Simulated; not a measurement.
# Monolayer FeSe2 (1H type, a generated structure): what a tunnelling microscope would see, part 3 of 3

The task: relax monolayer FeSe2 (1H type, a generated structure) and compute the vacuum tail of its states by energy, as an STM tip samples it.

DFT PBE+D3(BJ), scalar-relativistic, plane waves, PAW. Earlier steps stand in the parts before.

### 5 Densities by energy window

The windows are in eV from the zero of bias; a denser mesh resolves them.

input.yaml

```yaml
crystal:
  lattice:
    - [3.229462807, 0.0, 0.0]
    - [-1.6147314035, 2.7967968314, 0.0]
    - [0.0, 0.0, 23.064185163]
  atoms:
    - { symbol: Fe, position: [0.0, 0.0, 0.4999999998], spin: 2.19 }
    - { symbol: Se, position: [0.3333333333, 0.6666666667, 0.5664273449] }
    - { symbol: Se, position: [0.3333333333, 0.6666666667, 0.4335726551] }
basis:
  ecutwfc: 420.0
  fft_grid_basis: typed
kpoints:
  mp_grid: { grid: [24, 24, 1] }
hamiltonian:
  xc: pbe
  dispersion: d3bj
scf:
  occupations: { method: gaussian, width: 0.05 }
output:
  forces: true
  eigenvalues: true
  populations: true
  band_densities:
    - { e_range: [-2.0, -1.0] }
    - { e_range: [-1.0, -0.5] }
    - { e_range: [-0.5, -0.25] }
    - { e_range: [-0.25, 0.0] }
    - { e_range: [0.0, 0.25] }
    - { e_range: [0.25, 0.5] }
    - { e_range: [0.5, 1.0] }
    - { e_range: [1.0, 1.5] }
  band_residual_tolerance: 1.0e-05
  write_potential: true
  elf: true
  write_density: true
  volumetric_format: npy
efield:
  axis: 3
  dipole_correction: true
  ramp_width: 0.04
magnetization:
  spin_polarized: true
checkpoint:
  read: start.run
  write: ck
  compress: false
  write_wavefunctions: false
  write_every: 100000
```

Launch:

```sh
$ dft run input.yaml --threads 1 --pin off --max-ram 2211MiB --backend cpu --events-out ev --progress --plain --runs-dir out
```

The log of the run:

```text
Warning: checkpoint.read: spin seed differs: saved 408975bb30e1…, current f32566840b80…; the loaded state replaces the seed-built initial guess (but the starting_ns of a DFT+U solve that opens without the state's occupation matrices), so the run may converge into the producing seed's basin, or, where the symmetry group that follows from this deck's starting moments and starting_ns does not hold the saved magnetisation, lose that magnetisation at its first build. Where atoms have moved since the state was saved, this difference can also decide whether moments are moved with them. A self-consistent run of this deck without the state starts from its starting moments and, under a DFT+U term, its starting_ns
Warning: RAYON_NUM_THREADS=1 ignored (pool sized by the plan → 1); use --threads N
Engine: dft, x86_64-unknown-linux-gnu
Pseudopotentials: kind: paw
Pseudopotential: Fe, paw, valence charge 16, recommended cutoff 420 eV (normal), Fe.paw
Pseudopotential: Se, paw, valence charge 16, recommended cutoff 420 eV (normal), Se.paw
Functional definition: PBE
  parameter kappa = 0.804
  parameter beta = 0.06672455060314922
  exchange = pbe_x(kappa = kappa, mu = beta*pi^2/3)
  correlation = pbe_c(beta = beta)
Crystal: 3 atoms, lattice volume = 208.319 Å³
Basis set: ecut = 420 eV, 4109 PW (Γ), exchange–correlation on 48×48×320 points (8 copies of the dense FFT grid, shifted against one another)
Bands: 31, of which v1, the nominal top of the filled ones, is band 24 counted from 1 (23 counted from 0)
Symmetry: 6 space group operations
k-points: 61 of 576 (time reversal used)
Non-local potential: Fe, projectors of the file, l = 0: 3, l = 1: 2, l = 2: 3, l = 3: 1
Non-local potential: Se, projectors of the file, l = 0: 2, l = 1: 2, l = 2: 3, l = 3: 1
PAW form: soft (Blöchl's): semilocal exchange-correlation on the pseudo side does not see the compensation charge
PAW one-centre angular grid: Fe, 590 points (default); XC on 64 Gauss nodes
PAW one-centre angular grid: Se, 590 points (default); XC on 64 Gauss nodes
Initial density: read from a saved state, or passed on in memory by an earlier SCF of this step, an earlier step, the calling program or the single point that the run made first
Stability of the state it starts from, as read at its close in the collinear treatment: not read negative (Ritz values of 1 − χ₀K, real part plus size of imaginary part, from 0.63 to 0.91, by its mixing steps under the symmetry group of the SCF that read it); its run was given moments
Starting moments: Σ|m| = 2.19 μB on 1 of 3 sites; this step starts from the density that it was given
Initial wavefunctions: pseudopotential atomic-orbital guess
Functional: x = pbe(κ = 0.804, μ = 0.2195149727645171), c = pbe(β = 0.06672455060314922)
iter 1 solved again at ethr=1.09e-6 eV; its pass at ethr=3.10e-3 eV (dr2=5.22e-4 eV) is discarded
SCF iter   1: F=—  HF=-15420.057037 eV  |F-HF|=—  |Δ(HF+E_count)|=         —  Δρ=2.37e-4 (↑2.37e-4 ↓6.26e-5)  dr2=7.60e-5  dr2_m=3.52e-5  M=1.997 μB ∫|m|=2.249 μB  β_m=1.20  ethr=1.09e-6  p=-0.000 e·Å  D=-7.03e-9 V/Å  ΔV_dip=0.00 eV  dr2_dipole=2.83e-13  V_vac-E_F(+/−)=4.74/4.74 eV  ⟨swp⟩=3.5  Hψ=28163  notcnv=0
efield: sawtooth ramp at fractional position 0.9800 (handed on by an earlier solve), width 0.0400; the density the first Hamiltonian is built on has a dipole p = -0.000 e·Å; the dipole correction subtracts the counter field D = -7.03e-9 V/Å, which shifts the + side's vacuum level by +0.00 eV against the − side's; the planar-averaged density in the ramp window peaks in size at 2.1e-5 e/Å³
preconditioner: auto → LDOS  [metal: Δε(μ)=0.006 eV  Ē_g=9.219 eV  σ=0.050 eV  W_gap=0.07  n_scr=14 (ndim 8)  ℏωp=11.5 eV  f_vac=0.714  D(μ)=1.97/eV (n_scr^D=8)]
spin=Collinear: LDOS preconditioning applied to the charge; magnetization (m = ρ↑ − ρ↓) channel mixes plain (no charge-response kernel on spin).
SCF iter   2: F=—  HF=-15420.056993 eV  |F-HF|=—  |Δ(HF+E_count)|=   4.37e-5  Δρ=5.48e-5 (↑5.48e-5 ↓4.12e-5)  dr2=1.55e-5  dr2_m=2.94e-7  M=1.996 μB ∫|m|=2.247 μB  β_m=0.34  ethr=1.58e-7  p=-0.000 e·Å  D=-1.61e-8 V/Å  ΔV_dip=0.00 eV  dr2_dipole=1.25e-14  V_vac-E_F(+/−)=4.74/4.74 eV  ⟨swp⟩=2.0  Hψ=5372  notcnv=0
density mixer auto → msr1: a metal under ldos (density of states about μ 1.17 of a free-electron gas's, 14 screened modes)
SCF iter   3: F=—  HF=-15420.056994 eV  |F-HF|=—  |Δ(HF+E_count)|=   3.97e-7  Δρ=3.19e-5 (↑1.53e-5 ↓3.19e-5)  dr2=2.19e-6  dr2_m=7.59e-7  M=1.996 μB ∫|m|=2.246 μB  β_m=0.67  ethr=3.22e-8  p=-0.000 e·Å  D=-1.28e-8 V/Å  ΔV_dip=0.00 eV  dr2_dipole=1.53e-16  V_vac-E_F(+/−)=4.74/4.74 eV  ⟨swp⟩=1.6  Hψ=4321  notcnv=0
SCF iter   4: F=—  HF=-15420.057005 eV  |F-HF|=—  |Δ(HF+E_count)|=   1.13e-5  Δρ=1.86e-5 (↑1.51e-5 ↓1.86e-5)  dr2=2.67e-7  dr2_m=5.10e-7  M=1.996 μB ∫|m|=2.244 μB  β_m=0.83  ethr=4.57e-9  p=-0.000 e·Å  D=-4.00e-8 V/Å  ΔV_dip=0.00 eV  dr2_dipole=2.65e-16  V_vac-E_F(+/−)=4.75/4.75 eV  ⟨swp⟩=2.2  Hψ=7238  notcnv=0
SCF iter   5: F=—  HF=-15420.057005 eV  |F-HF|=—  |Δ(HF+E_count)|=   2.17e-7  Δρ=7.82e-6 (↑4.46e-6 ↓7.82e-6)  dr2=1.45e-7  dr2_m=2.97e-8  M=1.996 μB ∫|m|=2.244 μB  β_m=0.85  ethr=2.08e-10  p=-0.000 e·Å  D=-3.18e-8 V/Å  ΔV_dip=0.00 eV  dr2_dipole=1.49e-13  V_vac-E_F(+/−)=4.75/4.75 eV  ⟨swp⟩=19.7  Hψ=33090  notcnv=0
SCF iter   6: F=—  HF=-15420.057005 eV  |F-HF|=—  |Δ(HF+E_count)|=   5.16e-7  Δρ=6.26e-6 (↑6.26e-6 ↓3.21e-6)  dr2=1.29e-7  dr2_m=5.63e-9  M=1.996 μB ∫|m|=2.244 μB  β_m=0.68  ethr=2.08e-10  p=0.000 e·Å  D=2.54e-8 V/Å  ΔV_dip=-0.00 eV  dr2_dipole=1.68e-14  V_vac-E_F(+/−)=4.75/4.75 eV  ⟨swp⟩=18.4  Hψ=30816  notcnv=0
iter 7 met the thresholds in force, and the SCF goes on: an eigenvalue changes by 2.66 meV, over its tolerance of 0.50 meV (output.eigenvalues, Limitations)
SCF iter   7: F=-15420.057005 eV  HF=-15420.057005 eV  |F-HF|=1.07e-8  |Δ(HF+E_count)|=   8.74e-8  Δρ=2.05e-6 (↑2.05e-6 ↓7.67e-7)  dr2=1.05e-8  dr2_m=1.35e-9  M=1.996 μB ∫|m|=2.244 μB  β_m=0.80  ethr=2.08e-10  p=0.000 e·Å  D=1.53e-8 V/Å  ΔV_dip=-0.00 eV  dr2_dipole=5.34e-15  V_vac-E_F(+/−)=4.75/4.75 eV  ⟨swp⟩=14.1  Hψ=28774  notcnv=0
iter 8 met the thresholds in force, and the SCF goes on: an eigenvalue changes by 3.18 meV, over its tolerance of 0.50 meV (output.eigenvalues, Limitations)
SCF iter   8: F=-15420.057005 eV  HF=-15420.057005 eV  |F-HF|=1.66e-9  |Δ(HF+E_count)|=   1.75e-8  Δρ=3.50e-7 (↑3.50e-7 ↓2.57e-7)  dr2=5.94e-10  dr2_m=1.23e-10  M=1.996 μB ∫|m|=2.244 μB  β_m=1.00  ethr=2.18e-11  p=0.000 e·Å  D=9.29e-10 V/Å  ΔV_dip=-0.00 eV  dr2_dipole=4.00e-19  V_vac-E_F(+/−)=4.75/4.75 eV  ⟨swp⟩=12.7  Hψ=26336  notcnv=0
Mixer restart at iter 8: flushing history
SCF iter   9: F=-15420.057005 eV  HF=-15420.057005 eV  |F-HF|=1.16e-8  |Δ(HF+E_count)|=   3.55e-9  Δρ=8.67e-7 (↑5.74e-7 ↓8.67e-7)  dr2=1.22e-8  dr2_m=6.28e-11  M=1.996 μB ∫|m|=2.244 μB  ethr=1.24e-12  p=0.000 e·Å  D=1.76e-9 V/Å  ΔV_dip=-0.00 eV  dr2_dipole=8.01e-16  V_vac-E_F(+/−)=4.74/4.74 eV  ⟨swp⟩=11.0  Hψ=26169  notcnv=0
SCF 1 converged in 9 iterations: F = -15420.057005 eV  dr2 = 1.22e-8
WARN: The output density's exchange-correlation potential varies sharply where the density is thin. Do not read a vacuum level from v_tot or v_xc, or from such a field of the output density. On a cell that repeats whose density bears no net charge and no dipole along the vacuum's axis use v_es (v_loc + v_h of the components); under efield.dipole_correction with no amplitude use v_es + v_field, which holds any external_charges[].barrier, or the levels of the report's work_function block, which leave it out; under a non-zero efield.amplitude the vacuum is tilted and has no level; on a cell that repeats and bears such a dipole with no correction it is tilted too, and efield.dipole_correction with no amplitude gives each side of its ramp a level where efield: is served; in a cell that repeats whose density bears a net charge (total_charge, or a fill off its count) it is curved and has none; of a slab under crystal.periodic whose density bears no net charge use v_es, which has a level on each side, short of where the two are joined; of another it falls or rises all the way out and has none; of a slab beside external_charges read slab_vacuum_level instead, which it has where they leave it neutral. The grid or the basis barely resolves most such structure, and the values can differ between equally converged runs; as a rule a tighter scf.convergence.dr2_threshold does not remove it. Where the density itself ripples (under the LDA too) a higher basis.ecutwfc lessens it. The files hold the spikes' plane waves up to the density's cutoff. Files: v_tot_of_output_density and the like, and their columns of v_z.tsv (output.write_potential); v_xc_of_output_density and the like, and their columns of v_comp_z.tsv (output.write_potential_components). Measured: with its Gaussian average of σ = 0.25 Å subtracted twice, the exchange-correlation potential is over 0.1 eV at 92 of the grid points where the equally averaged density (valence and model cores) is under 1e-3 e/Å³, and 0.192 eV at the most among them, at an averaged density of 8.0e-10 e/Å³. The input density's (outcome.potential() and, of a run that writes arrays, v_tot and v_xc) is over 0.1 eV, so measured, at 71 points of its own thin density, 0.187 eV at the most. See output.write_potential in the manual, Limitations
SCF converged after 9 iterations
an eigenvalue changed by more than its tolerance at an iteration that met the thresholds in force, so the SCF went on 2 times, its first undamped step at iteration 8: the last check found none over its tolerance
Magnetization: 1.9957 μB (24.9978 up, 23.0022 down)
Absolute magnetization: 2.2437 μB (∫|ρ↑−ρ↓|, with the PAW one-centre terms)
Spin contamination: 0.1037 ħ² per cell (⟨S²⟩ above its minimum at these occupations)
Per-site moments (μB) at R_I (Å): [(1.9853460080424075, 0.9954663753105113), (-0.028055830191547008, 0.9954663777265537), (-0.02805582791072667, 0.9954663753105113)]
Free energy (F): -15420.057005 eV
Harris-Foulkes:  -15420.057005 eV  (|F-HF|=1.16e-8)
Internal energy: -15420.054517 eV  (E = F + TS)
E sigma→0 (E₀):  -15420.055761 eV
Entropy (-TS):   -0.002488 eV (-0.829 meV/atom)
Fermi energy:    -0.312390 eV
Dipole field:    D = 0.000000 V/Å  (p = 0.000000 e·Å, saw-weighted, corrected)
Work function:   Φ+ = 4.7450 eV   Φ− = 4.7451 eV
Levels:          The Fermi level and band energies are counted from a zero that moves with the ramp; work functions are not
--- Per-component energies (eV) ---
  E_band       = -1579.784425
  E_kinetic    = 587.434724
  E_local      = -63653.388004  (includes V_loc(G=0)·N_el)
  E_nonlocal   = -970.250023
  E_hartree    = 31333.546846
  E_xc         = -326.008807
  E_vxc        = -347.800314  (∫ρ·V_xc dr)
  E_paw        = -5190.003440  (= ΣΔE_a)
  E_vpaw       = 137.109072  (= ΣTr[D̂ρ^β])
  E_aug_tail   = -0.000348  (compensation charges beyond the density's cutoff)
  E_efield     = 0.000000  (sawtooth field / dipole correction)
  E_vefield    = 0.000000  (∫n·V_field dr)
  E_ewald      = 22799.421201
  E_disp       = -0.806665  (pairwise vdW)
  E_smearing   = -0.002488  (= −TS)
  E_closure    = -0.000000  (closes the sum)
  Σ components = -15420.057005   (vs F -15420.057005, Δ=0.00e0)
--- Forces (eV/Å), atoms counted from 1 ---
  atom   1  Fe     0.00000000     0.00000000    -0.00000001
  atom   2  Se    -0.00000000    -0.00000000    -0.00162240
  atom   3  Se    -0.00000000    -0.00000000     0.00162234
  max |Σ_I F_I| component: 6.10e-8 eV/Å
--- Band table (eV; the first three rows and the last of 122) ---
  k-point 0 ↑: bands = ["-88.8907", "-54.9543", "-54.9543", "-54.9357", "-48.5398", "-48.5398", "-48.5392", "-48.5392", "-48.5019", "-48.5019", "-48.5012", "-48.5012", "-48.4922", "-48.4867", "-15.6809", "-14.4751", "-6.5742", "-3.7867", "-3.7867", "-3.1668", "-3.1668", "-2.6329", "-2.6173", "1.2786", "1.2786", "1.4576", "1.4576", "3.5791", "4.0602", "4.6104", "5.4477"]
  k-point 1 ↑: bands = ["-88.8907", "-54.9547", "-54.9544", "-54.9356", "-48.5398", "-48.5397", "-48.5392", "-48.5392", "-48.5020", "-48.5019", "-48.5012", "-48.5012", "-48.4922", "-48.4867", "-15.6564", "-14.4547", "-6.5489", "-3.8169", "-3.7738", "-3.2384", "-3.1824", "-2.6377", "-2.5381", "1.1053", "1.2247", "1.3083", "1.4500", "3.6267", "4.0944", "4.6480", "5.4817"]
  k-point 2 ↑: bands = ["-88.8906", "-54.9557", "-54.9547", "-54.9355", "-48.5397", "-48.5394", "-48.5393", "-48.5389", "-48.5021", "-48.5019", "-48.5013", "-48.5012", "-48.4921", "-48.4866", "-15.5838", "-14.3943", "-6.4737", "-3.9082", "-3.7356", "-3.3915", "-3.2279", "-2.6543", "-2.3686", "0.6708", "0.9184", "1.0718", "1.4283", "3.7488", "4.1948", "4.7552", "5.5818"]
  k-point 60 ↓: bands = ["-86.5976", "-52.8908", "-52.6384", "-52.6374", "-48.5366", "-48.5363", "-48.5362", "-48.5352", "-48.5100", "-48.5087", "-48.5079", "-48.5070", "-48.4970", "-48.4917", "-13.4382", "-12.6371", "-5.7375", "-5.3510", "-5.2915", "-4.3769", "-4.2494", "-2.3968", "-0.7490", "-0.2921", "0.5608", "0.7264", "1.8626", "4.5074", "5.2781", "7.9989", "8.6886"]
--- Löwdin populations: 3 sites ---
  site symbol       q [e]    m [muB]
     0     Fe     15.4466     1.9857
     1     Se     16.1495     0.0128
     2     Se     16.1495     0.0128
  spilling = 0.005300 (of n_electrons = 48.000000)
--- Band densities, each state counted as filled ---
  window                                       electrons  max residual (eV)  cut levels
  e_range: [-2, -1]                  1.284722 + 1.326389             6.3e-9           0
  e_range: [-1, -0.5]                0.482639 + 0.835069             6.9e-9           0
  e_range: [-0.5, -0.25]             0.107639 + 0.024306             5.1e-9           0
  e_range: [-0.25, 0]                0.385417 + 0.000000             8.2e-9           0
  e_range: [0, 0.25]                 0.281250 + 0.138889             4.7e-6           0
  e_range: [0.25, 0.5]               0.208333 + 0.437500             5.0e-6           0
  e_range: [0.5, 1]                  0.354167 + 1.472222             3.3e-6           0
  e_range: [1, 1.5]                  0.930556 + 0.586806             3.5e-6           0
```

Run time: 1.7 min. Hardware: 1 thread of Intel Xeon Platinum 8488C (Sapphire Rapids), shared host; peak memory 0.88 GiB.

Read from this run: work function 4.75 eV.

band_densities.tsv:

```
# window	n_electrons_up	n_electrons_dn	max_residual_ev	n_cut_levels
# fermi_ev = -0.312390
# range_zeros_ev = -0.312390 -0.312390
# range_zeros_ev: from where a range's energies are measured, in spin up and in spin down where the run solves two channels
e_range_-2_-1	1.284722	1.326389	6.273e-9	0
e_range_-1_-0.5	0.482639	0.835069	6.900e-9	0
e_range_-0.5_-0.25	0.107639	0.024306	5.088e-9	0
e_range_-0.25_0	0.385417	0.000000	8.179e-9	0
e_range_0_0.25	0.281250	0.138889	4.707e-6	0
e_range_0.25_0.5	0.208333	0.437500	4.980e-6	0
e_range_0.5_1	0.354167	1.472222	3.338e-6	0
e_range_1_1.5	0.930556	0.586806	3.535e-6	0
```

### 6 STM images

Tersoff–Hamann simulation (s-wave tip); biases are sample biases.

Images at several biases, each described by its contrast.

```tsv
bias	set point (e/Å³)	corrugation	brightest over
−2.00 V	7.6 × 10⁻⁴	42 pm	top Se atoms
−1.00 V	2.5 × 10⁻⁴	26 pm	top Se atoms
−0.50 V	1.4 × 10⁻⁴	16 pm	hollow sites
−0.25 V	1.3 × 10⁻⁴	14 pm	hollow sites and top Se atoms
+0.25 V	1.2 × 10⁻⁴	21 pm	top Se atoms
+0.50 V	1.8 × 10⁻⁴	21 pm	top Se atoms
+1.00 V	6.2 × 10⁻⁴	20 pm	top Se atoms
+1.50 V	1.0 × 10⁻³	29 pm	top Se atoms
```

The slab has states at the Fermi level, though not all of them need reach the top face. Its work function (top face) is 4.75 eV.

Constant-current image at a set point of 1.3 × 10⁻⁵ e/Å³, bias −0.25 V (filled states), over one surface cell. Columns run along a, rows up along b; exposed atoms at Se (0.33, 0.67), Fe (0.00, 1.00).

Ten even steps from '0' (0.00 pm) to '9' (5.57 pm):
```
0123567777653210
1234567776543211
2345677776543222
4556777776554333
5667777776655555
7777777777766666
8777777778888888
8777777788888888
8766667889999998
7655567889999988
5544556889999886
4333456889998865
2222356889988653
1112356889886532
0012356888865321
0012457888754210
```

The brightest spots lie over hollow sites, with weaker maxima over the top Se atoms; the darkest points are over the Fe atoms about 1.5 Å below the slab's top atoms. The corrugation is 6 pm at a mean tip height of 3.5 Å. So weak a contrast depends on the k-mesh and on the tip.

Constant-current image at a set point of 3.7 × 10⁻⁵ e/Å³, bias +0.25 V (empty states), over one surface cell. Columns run along a, rows up along b; exposed atoms at Se (0.33, 0.67), Fe (0.00, 1.00).

Ten even steps from ' ' (0.00 pm) to '@' (12.11 pm):
```
    ::--++**########**++--::    
..::--++**##%%%%%%##**++--::..  
::--++**##%%@@@@%%##**++--::....
--++**##%%@@@@@@%%##**++--::::::
==**##%%@@@@@@@@%%##**==--------
++##%%@@@@@@@@@@%%##++==------==
**##%%@@@@@@@@%%##**++========++
**##%%%%%%%%%%##**++++======++++
**############**++++========++++
++**********++++++==========++++
==++++++++======================
--------------==============----
::::::::::----============----::
..  ....::----==++++++==----::..
      ..::--==++++++++==--::..  
    ..::--==++******++==--::..  
```

The brightest spots lie over the top Se atoms; the darkest points are over the Fe atoms about 1.5 Å below the slab's top atoms. The corrugation is 12 pm at a mean tip height of 3.0 Å.

### 7 Decay, spin and depth

Decay of the current with height.

Near 4 Å the plane average falls as exp(−2.44 z/Å), a factor of 11 per ångström, which gives an apparent barrier of 5.7 eV (0.952 eV Å² times the slope squared). The vacuum level lies 4.75 eV above zero bias.

Spin polarisation of the tunnelling density.

At +1.00 V the plane average is −17 %, from −26 % over hollow sites to −6 % over the top Se atoms. The cell's net moment is 2.0 μB; the highest magnetic atoms carry +2.0 μB (Fe, 1.5 Å below the top).

Shares of each window's states by atomic plane (%), top plane first:

| window (eV) | states | 1 Se | 2 Fe | 3 Se |
| --- | --- | --- | --- | --- |
| -2 to -1 | 2.61 | 23 | 54 | 23 |
| -1 to -0.5 | 1.32 | 14 | 71 | 14 |
| -0.5 to -0.25 | 0.13 | 23 | 53 | 23 |
| -0.25 to +0 | 0.39 | 27 | 46 | 27 |
| +0 to +0.25 | 0.42 | 21 | 58 | 21 |
| +0.25 to +0.5 | 0.65 | 14 | 73 | 14 |
| +0.5 to +1 | 1.83 | 17 | 66 | 17 |
| +1 to +1.5 | 1.52 | 27 | 45 | 27 |

### 8 Outcome

The summary covers parts 1 to 3.

| quantity | value |
| --- | --- |
| work function, top face | 4.75 eV |
| gap of the slab on its mesh | none (metal) |
| moment | 2.00 μB/cell |
| corrugation at −0.25 V, tip 3.5 Å up | 6 pm |
| corrugation at +0.25 V, tip 3.0 Å up | 12 pm |

What this shows: At −0.25 V the brightest spots lie over hollow sites, with weaker maxima over the top Se atoms; the darkest points are over the Fe atoms about 1.5 Å below the slab's top atoms. At +0.25 V the brightest spots lie over the top Se atoms; the darkest points are over the Fe atoms about 1.5 Å below the slab's top atoms. The model has an s-wave tip and no tip-sample forces. Semilocal functionals without U can misjudge the magnetic state of such a compound.
